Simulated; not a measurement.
# NiO2: the cost of one run

Program: an electronic-structure code. Level of theory: DFT PBE+D3(BJ), scalar-relativistic, plane waves, PAW. These are calculated values, not measurements.

4 further runs of the same task are left out: 4 set aside as unsound or not needed. Runs told in other sessions of the task aren't counted.

## 1. The system as given

It takes space group P-3m1 (No. 164, trigonal). Conventional cell: a = 2.811 Å, b = 2.811 Å, c = 29.766 Å, α = 90.00°, β = 90.00°, γ = 120.00°. Around O (site symmetry 3m) lie 3 Ni at 1.88 Å. Ni (site symmetry -3m) has 6 O at 1.88 Å in its first shell of neighbours.

Coordinates:

```cif
data_structure
_symmetry_space_group_name_H-M 'P-3m1'
_symmetry_Int_Tables_number 164
_cell_length_a 2.8112
_cell_length_b 2.8112
_cell_length_c 29.7663
_cell_angle_alpha 90.000
_cell_angle_beta 90.000
_cell_angle_gamma 120.000
_cell_volume 203.72
loop_
_atom_site_label
_atom_site_type_symbol
_atom_site_symmetry_multiplicity
_atom_site_Wyckoff_symbol
_atom_site_fract_x
_atom_site_fract_y
_atom_site_fract_z
_atom_site_occupancy
O1 O 2 d 0.66667 0.33333 0.46823 1
Ni1 Ni 1 b 0.00000 0.00000 0.50000 1
```

This is the layer as relaxed in an earlier run (-6972.0729 eV a cell), gap on the mesh 1.32 eV, ionisation potential 8.11 eV, electron affinity 6.79 eV.

## 2. Electric field, +0.10 V/Å

The sheet is isolated along c: the input cuts the Coulomb interaction between periodic copies.

Contents of input.yaml:

```yaml
crystal:
  lattice:
    - [2.8111734379, 0.0, 0.0]
    - [-1.4055867189, 2.4345350213, 0.0]
    - [0.0, 0.0, 29.7663340316]
  atoms:
    - { symbol: O, position: [0.9966341231, 0.9932682464, 0.4682328576] }
    - { symbol: Ni, position: [0.3299656542, 0.6599313085, 0.5] }
    - { symbol: O, position: [0.6632971853, 0.3265943706, 0.5317671424] }
  periodic: [true, true, false]
basis:
  ecutwfc: 420
kpoints:
  mp_grid: { grid: [12, 12, 1] }
  band_path:
    path:
      - [0, 0, 0]
      - [0.5, 0, 0]
      - [0.3333333333333, 0.3333333333333, 0]
      - [0, 0, 0]
    npoints: 8
hamiltonian:
  xc: pbe
  dispersion: d3bj
scf:
  occupations: { method: gaussian, width: 0.02 }
output:
  forces: true
  stress: true
  eigenvalues: true
efield:
  axis: 3
  amplitude: 0.1
```

Run with:

```bash
$ dft run input.yaml --threads 2 --pin off --max-ram 5120MiB --backend cpu --events-out ev --progress --plain --runs-dir out
```

**Question.** How long does this run take on 2 threads of Arm Neoverse V2, shared host, and how much memory does it need?

About 7.3 s, with a peak of 0.39 GiB.
